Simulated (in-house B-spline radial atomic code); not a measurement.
**Lv³²⁺: excited configurations in jj coupling**

Wanted: excitation energies of Lv³²⁺ as differences of total energies (ΔSCF).

The numbers are computed with in-house B-spline radial atomic code version 1 (Dirac-Hartree-Fock, average of configuration, Fermi nucleus, basis-set limit), except any that are marked as measured or tabulated.

### Step 1. The system

```
element       : livermorium (Z = 116)
charge        : +32
electrons     : 84
configuration : 1s2 2s2 2p6 3s2 3p6 3d10 4s2 4p6 4d10 4f14 5s2 5p6 5d10 5f-4 6s2
Hamiltonian   : Dirac-Coulomb
nucleus       : Fermi, rms radius 6.123 fm
```

In configurations, a minus sign after the shell means j = l − 1/2 and a plus sign j = l + 1/2; the count of electrons follows.

The configuration is taken from the isoelectronic series, and need not be the lowest at this charge.

The run's settings:

```ini
Z = 116
electrons = 84.0
configuration = 1s2 2s2 2p6 3s2 3p6 3d10 4s2 4p6 4d10 4f14 5s2 5p6 5d10 5f-4 6s2
hamiltonian = dirac
method = hf
spin_polarised = False
nucleus = fermi
rms_radius = 6.122588435307758
mass_number = 293
atomic_mass = 293.204583
speed_of_light = 137.035999084
```

This reference run was done before. Its total energy is -51768.028382 hartree, and its levels are (the highest eight at most):

```csv
orbital,occupation,energy (eV),<r> (bohr)
4f7/2,8,-2105.26,0.2395
5s1/2,2,-1848.80,0.4159
5p1/2,2,-1724.81,0.4204
5p3/2,4,-1422.07,0.4934
5d3/2,4,-1236.95,0.5070
5d5/2,6,-1182.23,0.5266
5f5/2,4,-962.67,0.5490
6s1/2,2,-945.21,0.7317
```

### Step 2. Run with 1s2 2s2 2p6 3s2 3p6 3d10 4s2 4p6 4d10 4f-5 4f+8 5s2 5p6 5d10 5f+4 6s2 9p-1

The settings differ from step 1 so:

```diff
@@ -2,3 +2,3 @@
 electrons = 84.0
-configuration = 1s2 2s2 2p6 3s2 3p6 3d10 4s2 4p6 4d10 4f14 5s2 5p6 5d10 5f-4 6s2
+configuration = 1s2 2s2 2p6 3s2 3p6 3d10 4s2 4p6 4d10 4f-5 4f+8 5s2 5p6 5d10 5f+4 6s2 9p-1
 hamiltonian = dirac
```

From the run's result record (rounded, not every field):

```text
status: converged
iterations: 8
energy [hartree]: {"total": -51698.3640262, "kinetic": 77252.7268238, "nuclear": -143292.854591, "coulomb": 15018.5919213, "exact_exchange": -676.828180399}
breit [hartree]: {"gaunt": 102.0035, "retardation": -10.15779, "frequency_dependence": -2.974597}
qed [hartree]: {"uehling": -40.75203, "wichmann_kroll": 2.61671}
recoil [hartree]: 0.04414581
orbitals [hartree, bohr; first row names the columns]:
  - ["name", "occ", "eps", "<r>"]
  - ["1s1/2", 2.0, -7832.4017, 0.0091518]
  - ["2s1/2", 2.0, -1659.0177, 0.037477]
  - ["2p1/2", 2.0, -1620.5348, 0.0287]
  - ["2p3/2", 4.0, -1130.9398, 0.042827]
  - ["3s1/2", 2.0, -479.88912, 0.099949]
  - ["3p1/2", 2.0, -460.43701, 0.091986]
  - ["3p3/2", 4.0, -340.45005, 0.11701]
  - ["3d3/2", 4.0, -309.56354, 0.099597]
  - ["3d5/2", 6.0, -290.36857, 0.10629]
  - ["4s1/2", 2.0, -167.05929, 0.21376]
  - ["4p1/2", 2.0, -157.25847, 0.20883]
  - ["4p3/2", 4.0, -121.96038, 0.25235]
  - ["4d3/2", 4.0, -106.62652, 0.24297]
  - ["4d5/2", 6.0, -101.27551, 0.25417]
  - ["4f5/2", 5.0, -81.490878, 0.23271]
  - ["4f7/2", 8.0, -80.009866, 0.23769]
  - ["5s1/2", 2.0, -69.641091, 0.41307]
  - ["5p1/2", 2.0, -64.881085, 0.41668]
  - ["5p3/2", 4.0, -53.821989, 0.48901]
  - ["5d3/2", 4.0, -46.463628, 0.50134]
  - ["5d5/2", 6.0, -45.090327, 0.52006]
  - ["5f7/2", 4.0, -36.261513, 0.54798]
  - ["6s1/2", 2.0, -35.697, 0.72316]
  - ["9p1/2", 1.0, -10.676448, 2.3036]
sum_r [bohr^k]: {"-1": 1236.584, "1": 24.30964, "2": 15.51125}
energy_minus_base [hartree]: 69.6643559
```

Run time: 1.9 s. Hardware: 1 thread, shared host.

energy_minus_base is the energy less that of the reference run.

### Step 3. 1s2 2s2 2p6 3s2 3p6 3d10 4s2 4p6 4d10 4f-5 4f+8 5s2 5p6 5d10 5f+4 6s2 7d-1

The run's settings:

```ini
Z = 116
electrons = 84.0
configuration = 1s2 2s2 2p6 3s2 3p6 3d10 4s2 4p6 4d10 4f-5 4f+8 5s2 5p6 5d10 5f+4 6s2 7d-1
hamiltonian = dirac
method = hf
spin_polarised = False
nucleus = fermi
rms_radius = 6.122588435307758
mass_number = 293
atomic_mass = 293.204583
speed_of_light = 137.035999084
```

Result record:

```text
status: converged
iterations: 8
energy [hartree]: {"total": -51704.8518759, "kinetic": 77256.8069446, "nuclear": -143329.88636, "coulomb": 15045.1740428, "exact_exchange": -676.946503674}
breit [hartree]: {"gaunt": 102.003, "retardation": -10.15829, "frequency_dependence": -2.974983}
qed [hartree]: {"uehling": -40.75009, "wichmann_kroll": 2.616568}
recoil [hartree]: 0.04416571
orbitals [hartree, bohr; first row names the columns]:
  - ["name", "occ", "eps", "<r>"]
  - ["1s1/2", 2.0, -7832.0658, 0.0091518]
  - ["2s1/2", 2.0, -1658.6683, 0.037477]
  - ["2p1/2", 2.0, -1620.186, 0.0287]
  - ["2p3/2", 4.0, -1130.5891, 0.042827]
  - ["3s1/2", 2.0, -479.55044, 0.09995]
  - ["3p1/2", 2.0, -460.09571, 0.091987]
  - ["3p3/2", 4.0, -340.11385, 0.11701]
  - ["3d3/2", 4.0, -309.22772, 0.099598]
  - ["3d5/2", 6.0, -290.02958, 0.10629]
  - ["4s1/2", 2.0, -166.73546, 0.21377]
  - ["4p1/2", 2.0, -156.93445, 0.20884]
  - ["4p3/2", 4.0, -121.64026, 0.25237]
  - ["4d3/2", 4.0, -106.31015, 0.24298]
  - ["4d5/2", 6.0, -100.95524, 0.2542]
  - ["4f5/2", 5.0, -81.170451, 0.23274]
  - ["4f7/2", 8.0, -79.688187, 0.23772]
  - ["5s1/2", 2.0, -69.339256, 0.41314]
  - ["5p1/2", 2.0, -64.581889, 0.41676]
  - ["5p3/2", 4.0, -53.526626, 0.48918]
  - ["5d3/2", 4.0, -46.176195, 0.50148]
  - ["5d5/2", 6.0, -44.798002, 0.52033]
  - ["5f7/2", 4.0, -35.972122, 0.54844]
  - ["6s1/2", 2.0, -35.432687, 0.72372]
  - ["7d3/2", 1.0, -17.165483, 1.3765]
sum_r [bohr^k]: {"-1": 1236.904, "1": 23.38946, "2": 11.73076}
energy_minus_base [hartree]: 63.1765063
```

Run time: 1.8 s. Hardware: 1 thread, shared host.

### Step 4. Configuration 1s2 2s2 2p6 3s2 3p6 3d10 4s2 4p6 4d10 4f-5 4f+8 5s2 5p6 5d10 5f-3 5f+1 6s2 6g-1

The run's settings:

```ini
Z = 116
electrons = 84.0
configuration = 1s2 2s2 2p6 3s2 3p6 3d10 4s2 4p6 4d10 4f-5 4f+8 5s2 5p6 5d10 5f-3 5f+1 6s2 6g-1
hamiltonian = dirac
method = hf
spin_polarised = False
nucleus = fermi
rms_radius = 6.122588435307758
mass_number = 293
atomic_mass = 293.204583
speed_of_light = 137.035999084
```

Result record:

```text
status: converged
iterations: 9
energy [hartree]: {"total": -51706.4794779, "kinetic": 77259.3653534, "nuclear": -143354.923516, "coulomb": 15065.4853693, "exact_exchange": -676.406684878}
breit [hartree]: {"gaunt": 102.0132, "retardation": -10.15592, "frequency_dependence": -2.974158}
qed [hartree]: {"uehling": -40.74962, "wichmann_kroll": 2.616536}
recoil [hartree]: 0.044161
orbitals [hartree, bohr; first row names the columns]:
  - ["name", "occ", "eps", "<r>"]
  - ["1s1/2", 2.0, -7831.8461, 0.0091518]
  - ["2s1/2", 2.0, -1658.4328, 0.037477]
  - ["2p1/2", 2.0, -1619.954, 0.0287]
  - ["2p3/2", 4.0, -1130.349, 0.042827]
  - ["3s1/2", 2.0, -479.28876, 0.099949]
  - ["3p1/2", 2.0, -459.87929, 0.091992]
  - ["3p3/2", 4.0, -339.82038, 0.11701]
  - ["3d3/2", 4.0, -309.05677, 0.099611]
  - ["3d5/2", 6.0, -289.70083, 0.10628]
  - ["4s1/2", 2.0, -166.45844, 0.21377]
  - ["4p1/2", 2.0, -156.67923, 0.20884]
  - ["4p3/2", 4.0, -121.35769, 0.25236]
  - ["4d3/2", 4.0, -106.06524, 0.24311]
  - ["4d5/2", 6.0, -100.66161, 0.25414]
  - ["4f5/2", 5.0, -81.0109, 0.23237]
  - ["4f7/2", 8.0, -79.3376, 0.23783]
  - ["5s1/2", 2.0, -69.095464, 0.41337]
  - ["5p1/2", 2.0, -64.477148, 0.41743]
  - ["5p3/2", 4.0, -53.227706, 0.48953]
  - ["5d3/2", 4.0, -46.261839, 0.50198]
  - ["5d5/2", 6.0, -44.385264, 0.52108]
  - ["5f5/2", 3.0, -36.167546, 0.54159]
  - ["5f7/2", 1.0, -35.706854, 0.54958]
  - ["6s1/2", 2.0, -35.258239, 0.72486]
  - ["6g7/2", 1.0, -17.656427, 1.0844]
sum_r [bohr^k]: {"-1": 1237.119, "1": 23.08884, "2": 10.94753}
energy_minus_base [hartree]: 61.5489042
```

Wall time 2.1 s (1 thread, shared host).

### Step 5. 1s2 2s2 2p6 3s2 3p6 3d10 4s2 4p6 4d10 4f14 5s2 5p6 5d-4 5d+5 5f-2 5f+2 6s2 8f-1

The run's settings:

```ini
Z = 116
electrons = 84.0
configuration = 1s2 2s2 2p6 3s2 3p6 3d10 4s2 4p6 4d10 4f14 5s2 5p6 5d-4 5d+5 5f-2 5f+2 6s2 8f-1
hamiltonian = dirac
method = hf
spin_polarised = False
nucleus = fermi
rms_radius = 6.122588435307758
mass_number = 293
atomic_mass = 293.204583
speed_of_light = 137.035999084
```

Result record:

```text
status: converged
iterations: 9
energy [hartree]: {"total": -51734.3982387, "kinetic": 77281.5087851, "nuclear": -143449.058346, "coulomb": 15112.2546381, "exact_exchange": -679.103315435}
breit [hartree]: {"gaunt": 102.0253, "retardation": -10.1514, "frequency_dependence": -2.970934}
qed [hartree]: {"uehling": -40.74552, "wichmann_kroll": 2.616275}
recoil [hartree]: 0.04413421
orbitals [hartree, bohr; first row names the columns]:
  - ["name", "occ", "eps", "<r>"]
  - ["1s1/2", 2.0, -7831.0007, 0.0091517]
  - ["2s1/2", 2.0, -1657.4874, 0.037475]
  - ["2p1/2", 2.0, -1619.0469, 0.028699]
  - ["2p3/2", 4.0, -1129.3718, 0.042823]
  - ["3s1/2", 2.0, -478.20929, 0.099957]
  - ["3p1/2", 2.0, -458.83139, 0.092002]
  - ["3p3/2", 4.0, -338.75845, 0.11704]
  - ["3d3/2", 4.0, -308.06328, 0.099658]
  - ["3d5/2", 6.0, -288.61373, 0.10631]
  - ["4s1/2", 2.0, -165.75979, 0.21416]
  - ["4p1/2", 2.0, -156.03711, 0.20925]
  - ["4p3/2", 4.0, -120.82682, 0.25308]
  - ["4d3/2", 4.0, -105.64472, 0.24384]
  - ["4d5/2", 6.0, -100.11169, 0.25547]
  - ["4f5/2", 6.0, -80.346494, 0.23396]
  - ["4f7/2", 8.0, -78.688347, 0.23919]
  - ["5s1/2", 2.0, -69.034499, 0.41482]
  - ["5p1/2", 2.0, -64.41479, 0.41899]
  - ["5p3/2", 4.0, -53.254388, 0.49157]
  - ["5d3/2", 4.0, -46.277996, 0.50441]
  - ["5d5/2", 5.0, -44.566529, 0.52326]
  - ["5f5/2", 2.0, -36.308302, 0.54424]
  - ["5f7/2", 2.0, -35.80214, 0.5534]
  - ["6s1/2", 2.0, -35.490927, 0.7263]
  - ["8f5/2", 1.0, -10.839309, 2.118]
sum_r [bohr^k]: {"-1": 1237.931, "1": 23.92892, "2": 14.49047}
energy_minus_base [hartree]: 33.6301435
```

Wall time 2.1 s (1 thread, shared host).

### Step 6. Run with 1s2 2s2 2p6 3s2 3p6 3d10 4s2 4p6 4d10 4f-6 4f+7 5s2 5p6 5d10 5f-4 6s2 9f+1

The run's settings:

```ini
Z = 116
electrons = 84.0
configuration = 1s2 2s2 2p6 3s2 3p6 3d10 4s2 4p6 4d10 4f-6 4f+7 5s2 5p6 5d10 5f-4 6s2 9f+1
hamiltonian = dirac
method = hf
spin_polarised = False
nucleus = fermi
rms_radius = 6.122588435307758
mass_number = 293
atomic_mass = 293.204583
speed_of_light = 137.035999084
```

Result record:

```text
status: converged
iterations: 9
energy [hartree]: {"total": -51699.3243805, "kinetic": 77256.3495556, "nuclear": -143300.1996, "coulomb": 15022.0375866, "exact_exchange": -677.511923081}
breit [hartree]: {"gaunt": 102.0636, "retardation": -10.15672, "frequency_dependence": -2.972963}
qed [hartree]: {"uehling": -40.7496, "wichmann_kroll": 2.616533}
recoil [hartree]: 0.04414486
orbitals [hartree, bohr; first row names the columns]:
  - ["name", "occ", "eps", "<r>"]
  - ["1s1/2", 2.0, -7832.3174, 0.0091518]
  - ["2s1/2", 2.0, -1658.9036, 0.037477]
  - ["2p1/2", 2.0, -1620.4262, 0.0287]
  - ["2p3/2", 4.0, -1130.8172, 0.042826]
  - ["3s1/2", 2.0, -479.79015, 0.099954]
  - ["3p1/2", 2.0, -460.44468, 0.09201]
  - ["3p3/2", 4.0, -340.28365, 0.11701]
  - ["3d3/2", 4.0, -309.71646, 0.099667]
  - ["3d5/2", 6.0, -290.09287, 0.10626]
  - ["4s1/2", 2.0, -167.02675, 0.21379]
  - ["4p1/2", 2.0, -157.36058, 0.20884]
  - ["4p3/2", 4.0, -121.88852, 0.25239]
  - ["4d3/2", 4.0, -106.8209, 0.24304]
  - ["4d5/2", 6.0, -101.11745, 0.2542]
  - ["4f5/2", 6.0, -81.669049, 0.23261]
  - ["4f7/2", 7.0, -79.837521, 0.23793]
  - ["5s1/2", 2.0, -69.656524, 0.41322]
  - ["5p1/2", 2.0, -65.096272, 0.41732]
  - ["5p3/2", 4.0, -53.741419, 0.48921]
  - ["5d3/2", 4.0, -46.916966, 0.50142]
  - ["5d5/2", 6.0, -44.845617, 0.52072]
  - ["5f5/2", 4.0, -36.756323, 0.5398]
  - ["6s1/2", 2.0, -35.747223, 0.72351]
  - ["9f7/2", 1.0, -8.2814762, 2.8206]
sum_r [bohr^k]: {"-1": 1236.648, "1": 24.79821, "2": 18.49869}
energy_minus_base [hartree]: 68.7040016
```

It took 3.3 s on 1 thread, shared host.

### Step 7. Configuration 1s2 2s2 2p6 3s2 3p6 3d10 4s2 4p6 4d10 4f14 5s2 5p6 5d10 5f-3 5f+1 6s2

The run's settings:

```ini
Z = 116
electrons = 84.0
configuration = 1s2 2s2 2p6 3s2 3p6 3d10 4s2 4p6 4d10 4f14 5s2 5p6 5d10 5f-3 5f+1 6s2
hamiltonian = dirac
method = hf
spin_polarised = False
nucleus = fermi
rms_radius = 6.122588435307758
mass_number = 293
atomic_mass = 293.204583
speed_of_light = 137.035999084
```

Result record:

```text
status: converged
iterations: 9
energy [hartree]: {"total": -51767.541901, "kinetic": 77313.0780905, "nuclear": -143615.208612, "coulomb": 15217.6845381, "exact_exchange": -683.095917299}
breit [hartree]: {"gaunt": 102.0689, "retardation": -10.15824, "frequency_dependence": -2.971043}
qed [hartree]: {"uehling": -40.74237, "wichmann_kroll": 2.616079}
recoil [hartree]: 0.04413725
orbitals [hartree, bohr; first row names the columns]:
  - ["name", "occ", "eps", "<r>"]
  - ["1s1/2", 2.0, -7829.5448, 0.0091517]
  - ["2s1/2", 2.0, -1656.0333, 0.037476]
  - ["2p1/2", 2.0, -1617.5822, 0.028699]
  - ["2p3/2", 4.0, -1127.9312, 0.042825]
  - ["3s1/2", 2.0, -476.83583, 0.099965]
  - ["3p1/2", 2.0, -457.45896, 0.092012]
  - ["3p3/2", 4.0, -337.39602, 0.11705]
  - ["3d3/2", 4.0, -306.70789, 0.099679]
  - ["3d5/2", 6.0, -287.23566, 0.10632]
  - ["4s1/2", 2.0, -164.48693, 0.21422]
  - ["4p1/2", 2.0, -154.75942, 0.20931]
  - ["4p3/2", 4.0, -119.58012, 0.2532]
  - ["4d3/2", 4.0, -104.39049, 0.24403]
  - ["4d5/2", 6.0, -98.8795, 0.25531]
  - ["4f5/2", 6.0, -79.111445, 0.23417]
  - ["4f7/2", 8.0, -77.411786, 0.23947]
  - ["5s1/2", 2.0, -67.95663, 0.41586]
  - ["5p1/2", 2.0, -63.354742, 0.42022]
  - ["5p3/2", 4.0, -52.297552, 0.4934]
  - ["5d3/2", 4.0, -45.367382, 0.50693]
  - ["5d5/2", 6.0, -43.522891, 0.52643]
  - ["5f5/2", 3.0, -35.360839, 0.54899]
  - ["5f7/2", 1.0, -34.888066, 0.55803]
  - ["6s1/2", 2.0, -34.741678, 0.73156]
sum_r [bohr^k]: {"-1": 1239.363, "1": 22.39957, "2": 9.842567}
energy_minus_base [hartree]: 0.486481185
```

It took 1.8 s on 1 thread, shared host.

### Step 8. The excitation energies

| net move | configuration | energy above the reference (eV) | largest <r> (bohr) |
| --- | --- | --- | --- |
| 5f5/2 → 5f7/2 | 1s2 2s2 2p6 3s2 3p6 3d10 4s2 4p6 4d10 4f14 5s2 5p6 5d10 5f-3 5f+1 6s2 | 13.238 | 0.732 |
| 5d5/2, 2×5f5/2 → 2×5f7/2, 8f5/2 | 1s2 2s2 2p6 3s2 3p6 3d10 4s2 4p6 4d10 4f14 5s2 5p6 5d-4 5d+5 5f-2 5f+2 6s2 8f-1 | 915.12 | 2.12 |
| 4f5/2, 5f5/2 → 5f7/2, 6g7/2 | 1s2 2s2 2p6 3s2 3p6 3d10 4s2 4p6 4d10 4f-5 4f+8 5s2 5p6 5d10 5f-3 5f+1 6s2 6g-1 | 1674.83 | 1.08 |
| 4f5/2, 4×5f5/2 → 4×5f7/2, 7d3/2 | 1s2 2s2 2p6 3s2 3p6 3d10 4s2 4p6 4d10 4f-5 4f+8 5s2 5p6 5d10 5f+4 6s2 7d-1 | 1719.12 | 1.38 |
| 4f7/2 → 9f7/2 | 1s2 2s2 2p6 3s2 3p6 3d10 4s2 4p6 4d10 4f-6 4f+7 5s2 5p6 5d10 5f-4 6s2 9f+1 | 1869.53 | 2.82 |
| 4f5/2, 4×5f5/2 → 4×5f7/2, 9p1/2 | 1s2 2s2 2p6 3s2 3p6 3d10 4s2 4p6 4d10 4f-5 4f+8 5s2 5p6 5d10 5f+4 6s2 9p-1 | 1895.66 | 2.30 |

What this shows: The energies run from 13.238 eV (5f5/2 → 5f7/2) to 1895.66 eV (4f5/2, 4×5f5/2 → 4×5f7/2, 9p1/2). 4 of them lie more than 2 % above the ionisation threshold that Koopmans' theorem gives (945.21 eV), where such states can decay by emitting an electron. Two partly filled shells share a symmetry and can mix in the average, which may lower the energy, for: 5d5/2, 2×5f5/2 → 2×5f7/2, 8f5/2; 4f5/2, 5f5/2 → 5f7/2, 6g7/2; 4f7/2 → 9f7/2. These are averages over configurations, without correlation, not spectroscopic levels.
